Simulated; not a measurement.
Write a Python script for the program's Python interface that makes a ladder of basis sets of CH4BrSb, SMILES Br[CH2][SbH2]. Level of theory (for the species named): MP2, def2-SVP basis, multiplicity 1. The script varies basis: def2-SVP, def2-SVPD, def2-TZVP, def2-TZVPP.

```xyz
7

Br   -2.0757   -1.0783   -0.1618
C    -0.4229   -0.2575   -0.6482
Sb    0.8967   -0.3931    1.0237
H    -0.4882    0.8221   -0.9226
H     0.0127   -0.8091   -1.5289
H     0.0673    0.8966    1.8904
H     2.0713    0.7513    0.3017
```

Script `run_basis.py`:
```python
# -*- coding: utf-8 -*-
"""Basis-set convergence for CH4BrSb."""

import dft


def main():
    mol = (
        dft.Crystal.molecule()
        .atom("Br", (-2.0757, -1.0783, -0.1618))
        .atom("C", (-0.4229, -0.2575, -0.6482))
        .atom("Sb", (0.8967, -0.3931, 1.0237))
        .atom("H", (-0.4882, 0.8221, -0.9226))
        .atom("H", (0.0127, -0.8091, -1.5289))
        .atom("H", (0.0673, 0.8966, 1.8904))
        .atom("H", (-1.7757, -1.0783, -0.1618))
    )

    base = mol.calculation().correlation("mp2")

    energies = {}
    for basis in ["def2-SVP", "def2-SVPD", "def2-TZVP", "def2-TZVPP"]:
        rep = base.basis(gaussian=basis).run(threads=1, backend="cpu").report
        size = rep["n_frozen"] + rep["n_occupied"][0] + rep["n_virtual"][0]
        energies[basis] = (rep["reference_energy_ev"] / 27.211386246, rep["free_energy_ev"] / 27.211386246)
        print(f"{basis:14s} {size:4d} orbitals  reference {energies[basis][0]:14.6f} Ha  total {energies[basis][1]:14.6f} Ha")

    last = energies["def2-TZVPP"][1]
    for basis, (_, total) in energies.items():
        print(f"{basis:14s} lies {27.211386 * (total - last):9.4f} eV above def2-TZVPP")


if __name__ == "__main__":
    main()
```

`python run_basis.py` gives:
```text
def2-SVP         92 orbitals  reference   -2839.910628 Ha  total   -2840.419685 Ha
def2-SVPD       125 orbitals  reference   -2839.931492 Ha  total   -2840.467453 Ha
def2-TZVP       153 orbitals  reference   -2840.379493 Ha  total   -2841.189750 Ha
def2-TZVPP      185 orbitals  reference   -2840.393058 Ha  total   -2841.238940 Ha
def2-SVP       lies   22.2931 eV above def2-TZVPP
def2-SVPD      lies   20.9932 eV above def2-TZVPP
def2-TZVP      lies    1.3385 eV above def2-TZVPP
def2-TZVPP     lies    0.0000 eV above def2-TZVPP
```

The input holds a mistake (two atoms almost overlap), so what it prints is no property of CH4BrSb. The geometry is a force-field or estimated start, not a minimum of this method, and the last set is no limit. Much of the fall in a total is atomic energy, which cancels in bond and reaction energies. def2 sets replace the cores of elements past krypton by effective core potentials. Hardware and time: 33 s on 1 thread of Arm Neoverse V2 (shared host), peak memory 0.47 GiB.

(A comment or docstring line of the script was reworded after the run, the code is as it ran; lines on the test bed's own set-up are left out of the output.)
